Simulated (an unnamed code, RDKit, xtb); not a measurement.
# C2H8N2OSi2: ranking a sample of isomers, part 2 of 2

Which of a sample of isomers of C2H8N2OSi2 is the most stable in the gas at 298.15 K, and what are its properties? The sample is small against all isomers, and the most stable one of this formula need not be in it.

xtb, the unnamed code and PySCF; isolated molecules. Earlier steps stand in the parts before.

### Step 9. Energies at the top level

Single points at CCSD(T)/def2-SVP + MP2/def2-TZVPP - MP2/def2-SVP on the refined geometries decide the order.

c004a, CCSD(T)/def2-SVP:

input.yaml reads:

```yaml
crystal:
  periodic: [false, false, false]
  atoms:
    - {symbol: C, position_ang: [0.318881, -1.042793, -0.918101]}
    - {symbol: C, position_ang: [-0.812899, -0.925908, 1.931452]}
    - {symbol: N, position_ang: [1.600805, 0.416224, 1.294789]}
    - {symbol: "N", position_ang: [-1.395371, -1.490939, 2.759928]}
    - {symbol: O, position_ang: [-0.893786, 1.270916, 0.203846]}
    - {symbol: Si, position_ang: [0.100233, 0.005532, 0.589890]}
    - {symbol: Si, position_ang: [-1.779818, 2.539259, 0.809909]}
    - {symbol: H, position_ang: [0.882929, -0.493221, -1.688080]}
    - {symbol: H, position_ang: [0.862745, -1.968135, -0.679422]}
    - {symbol: H, position_ang: [-0.660589, -1.305303, -1.343745]}
    - {symbol: H, position_ang: [1.671566, 0.769453, 2.241560]}
    - {symbol: H, position_ang: [2.394023, 0.689212, 0.727241]}
    - {symbol: H, position_ang: [-2.562003, 3.135421, -0.308550]}
    - {symbol: H, position_ang: [-0.864483, 3.573395, 1.381215]}
    - {symbol: H, position_ang: [-2.703793, 2.059971, 1.879399]}
basis:
  gaussian:
    orbitals: def2-SVP
correlation:
  method: ccsd_t
  frozen_orbitals: {C: 1, "N": 1, H: 0, Si: 5, O: 1}
```

The run is started by

```
$ dft run input.yaml --threads 4 --pin off --max-ram 7830MiB --events-out events.jsonl --progress --plain --runs-dir runs
```

Standard output, shortened:

```text
Warning: RAYON_NUM_THREADS=4 ignored (pool sized by the plan → 4); use --threads N
Functional definition: HF
  name "HF"
[...]
1450 factors; integrals over basis functions are off by at most 1.2e-3 eV
[...]
mean field -22906.03055584 eV, -841.7810966621 hartree, gradient 1.3e-6 eV, S^2 0.000000; 0 other end points of the search recorded, 0 dependent functions left out
15 core orbitals not correlated: weight in the atoms' cores, before any rotation towards them, 1.000 or more for the frozen orbitals, at most 0.000 for the correlated occupied ones
reference -22906.03055584 eV, -841.7810966621 hartree; 20, 20 occupied and 111, 111 virtual orbitals, 1450 factors
second order -26.19690149 eV of doubles, -0.00000000 eV of singles
cycle   1  -26.81198492 eV  change   -6.2e-1 eV  update   1.3e-1
[...]
cycle   9  -27.79181745 eV  change   -7.1e-6 eV  update   1.8e-5
perturbative correction -0.85754714 eV, -0.0315142761 hartree
Total energy: -22934.67992043 eV, -842.8339413913 hartree
```

Wall time 31 s (4 threads of Arm Neoverse V1, shared host); peak memory 1.2 GiB.

### Step 10. c004a at MP2/def2-TZVPP

input.yaml, as its differences from that of step 9:

```diff
@@ -6,3 +6,3 @@
     - {symbol: N, position_ang: [1.600805, 0.416224, 1.294789]}
-    - {symbol: "N", position_ang: [-1.395371, -1.490939, 2.759928]}
+    - {symbol: N, position_ang: [-1.395371, -1.490939, 2.759928]}
     - {symbol: O, position_ang: [-0.893786, 1.270916, 0.203846]}
@@ -19,6 +19,4 @@
 basis:
-  gaussian:
-    orbitals: def2-SVP
-correlation:
-  method: ccsd_t
-  frozen_orbitals: {C: 1, "N": 1, H: 0, Si: 5, O: 1}
+  gaussian: {orbitals: def2-TZVPP}
+magnetization: {spin_polarized: false, initial_magnetization: 0}
+correlation: {method: mp2, frozen_orbitals: {C: 1, "N": 1, H: 0, Si: 5, O: 1}}
```

The run is started by

```
$ dft run input.yaml --threads 4 --pin off --max-ram 7830MiB --events-out events.jsonl --progress --plain --runs-dir runs
```

Standard output:

```text
Warning: RAYON_NUM_THREADS=4 ignored (pool sized by the plan → 4); use --threads N
Functional definition: HF
  name "HF"
  exchange = exact_x
  correlation = 0
2064 factors; integrals over basis functions are off by at most 1.0e-3 eV
mean field evaluation 1: about -22913.4295 eV, gradient 5.6e1 eV
mean field evaluation 2: about -22913.8544 eV, gradient 5.6e1 eV
mean field evaluation 4: about -22920.4523 eV, gradient 6.9e0 eV
mean field evaluation 8: about -22920.6056 eV, gradient 5.7e-1 eV
mean field -22920.60666916 eV, -842.3167589463 hartree, gradient 2.4e-6 eV, S^2 0.000000; 0 other end points of the search recorded, 0 dependent functions left out
15 core orbitals not correlated: weight in the atoms' cores, before any rotation towards them, 1.000 or more for the frozen orbitals, at most 0.000 for the correlated occupied ones
reference -22920.60666916 eV, -842.3167589463 hartree; 20, 20 occupied and 316, 316 virtual orbitals, 2064 factors
second order -32.62604354 eV of doubles, -0.00000000 eV of singles
Total energy: -22953.23271270 eV, -843.5157439317 hartree
```

Run time: 11 s. Hardware: 4 threads of Arm Neoverse V1, shared host; peak memory 1.2 GiB.

### Step 11. c586a at CCSD(T)/def2-SVP

input.yaml reads:

```yaml
basis:
  gaussian:
    orbitals: def2-SVP
crystal:
  periodic: [false, false, false]
  atoms:
    - {symbol: C, position_ang: [-1.403098, -1.804032, 0.271847]}
    - {symbol: C, position_ang: [-0.733831, -0.648068, 0.975203]}
    - {symbol: N, position_ang: [0.351702, -0.105433, 0.337514]}
    - {symbol: "N", position_ang: [2.257677, 1.028891, -0.542018]}
    - {symbol: O, position_ang: [-1.117199, -0.209639, 2.041179]}
    - {symbol: Si, position_ang: [1.312799, -0.304492, -1.133900]}
    - {symbol: Si, position_ang: [1.328734, 1.257436, 0.929612]}
    - {symbol: H, position_ang: [-1.755889, -1.493526, -0.724263]}
    - {symbol: H, position_ang: [-2.253307, -2.154672, 0.867784]}
    - {symbol: H, position_ang: [-0.688974, -2.630358, 0.129281]}
    - {symbol: H, position_ang: [0.553618, -0.079937, -2.401595]}
    - {symbol: H, position_ang: [2.006744, -1.623671, -1.243729]}
    - {symbol: H, position_ang: [3.064486, 1.507346, -0.914878]}
    - {symbol: H, position_ang: [0.599083, 2.552287, 1.034052]}
    - {symbol: H, position_ang: [2.062964, 0.996902, 2.199631]}
correlation:
  method: ccsd_t
  frozen_orbitals: {C: 1, "N": 1, H: 0, Si: 5, O: 1}
```

The run is started by

```
$ dft run input.yaml --threads 4 --pin off --max-ram 7830MiB --events-out events.jsonl --progress --plain --runs-dir runs
```

Standard output, shortened:

```text
Warning: RAYON_NUM_THREADS=4 ignored (pool sized by the plan → 4); use --threads N
Functional definition: HF
  name "HF"
[...]
1451 factors; integrals over basis functions are off by at most 1.1e-3 eV
[...]
mean field -22905.09089719 eV, -841.7465648435 hartree, gradient 3.9e-6 eV, S^2 0.000000; 0 other end points of the search recorded, 0 dependent functions left out
15 core orbitals not correlated: weight in the atoms' cores, before any rotation towards them, 1.000 or more for the frozen orbitals, at most 0.000 for the correlated occupied ones
reference -22905.09089719 eV, -841.7465648435 hartree; 20, 20 occupied and 111, 111 virtual orbitals, 1451 factors
second order -26.20229686 eV of doubles, -0.00000000 eV of singles
cycle   1  -26.87279271 eV  change   -6.7e-1 eV  update   1.3e-1
[...]
cycle   9  -27.83951344 eV  change   -1.7e-5 eV  update   4.8e-5
perturbative correction -0.89250739 eV, -0.0327990416 hartree
Total energy: -22933.82291802 eV, -842.8024471336 hartree
```

It took 32 s on 4 threads of Arm Neoverse V1, shared host; peak memory 1.2 GiB.

### Step 12. Free energies and the winner

Energies in kcal/mol from c004a; G adds the thermal terms to the CCSD(T)/def2-SVP + MP2/def2-TZVPP - MP2/def2-SVP energy. The columns left of the relaxed level are at the tight-binding geometries.

```
label                                SMILES     spin  GFN2-xTB  HF/STO-3G  r2SCAN-D4/def2-SVP  PBE0-D3(BJ)/def2-SVP  HF/def2-SVP  MP2/def2-SVP  CCSD(T)/def2-SVP + MP2/def2-TZVPP - MP2/def2-SVP     G  share at equilibrium     T1
c004a                 C[Si@](N)(C#N)O[SiH3]  singlet       0.0        0.0                 0.0                   0.0          0.0           0.0                                               0.0   0.0               100.0 %  0.012
c187b                    N#CC[SiH2]O[SiH2]N  singlet     -16.8       23.2                13.5                   9.1         12.9          11.3                                              13.1  12.9               < 0.1 %  0.012
c586a  [CH3][C]([O])[N]1[SiH2][NH][SiH2]1 ‡  singlet     -20.3       13.6                11.0                   7.1         21.7          21.5                                              26.2  28.9               < 0.1 %  0.014
```

‡ marks the bonded skeleton alone, with all bonds drawn single: no Lewis structure was assigned that passes a check against the bond lengths.

Lowest found: c004a, `C[Si@](N)(C#N)O[SiH3]`, a singlet. Bond lengths: C2–N4 1.160 Å, C1–Si6 1.850 Å, C2–Si6 1.871 Å, N3–Si6 1.708 Å, O5–Si6 1.655 Å, O5–Si7 1.662 Å, C1–H8 1.101 Å, C1–H9 1.100 Å, C1–H10 1.100 Å, N3–H11 1.013 Å, N3–H12 1.013 Å, Si7–H13 1.489 Å, Si7–H14 1.495 Å, Si7–H15 1.492 Å. Some angles: N4–C2–Si6 179.0°, C1–Si6–C2 111.1°, C1–Si6–N3 111.6°, C1–Si6–O5 108.3°, C2–Si6–N3 104.6°, C2–Si6–O5 104.8°, N3–Si6–O5 116.1°, Si6–O5–Si7 145.0°, Si6–C1–H8 110.3°, Si6–C1–H9 111.0°.

```xyz
15

C     0.3189   -1.0428   -0.9181
C    -0.8129   -0.9259    1.9315
N     1.6008    0.4162    1.2948
N    -1.3954   -1.4909    2.7599
O    -0.8938    1.2709    0.2038
Si    0.1002    0.0055    0.5899
Si   -1.7798    2.5393    0.8099
H     0.8829   -0.4932   -1.6881
H     0.8627   -1.9681   -0.6794
H    -0.6606   -1.3053   -1.3437
H     1.6716    0.7695    2.2416
H     2.3940    0.6892    0.7272
H    -2.5620    3.1354   -0.3085
H    -0.8645    3.5734    1.3812
H    -2.7038    2.0600    1.8794
```

### Step 13. Summary of results

The summary covers parts 1 to 2.

| quantity | value |
| --- | --- |
| lowest structure found | C[Si@](N)(C#N)O[SiH3], singlet |
| next finalist | N#CC[SiH2]O[SiH2]N, singlet, 12.9 kcal/mol higher in G |
| share at equilibrium, among the finalists | 100.0 % |
| funnel | 24 starts, 23 minima at GFN2-xTB, 9 screening runs, 3 relaxed, 3 ranked |

The search ends on `C[Si@](N)(C#N)O[SiH3]`. Among the finalists first place is clear (12.9 kcal/mol); structures outside the list aren't covered. HF/STO-3G, r2SCAN-D4/def2-SVP, PBE0-D3(BJ)/def2-SVP, HF/def2-SVP and MP2/def2-SVP already put its bonding pattern lowest among the structures in one piece; GFN2-xTB favours the singlet [CH3][C]([O])[N]1[SiH2][NH][SiH2]1 ‡. 3 minima inside the window were never screened. Lowest found is not proven lowest: the search is finite, and each finalist counts with one conformer. Only 8 drawn patterns were tried, so whole families of isomers are missing, and the result ranks this sample alone.

‡ marks the bonded skeleton alone, with all bonds drawn single: no Lewis structure was assigned that passes a check against the bond lengths.
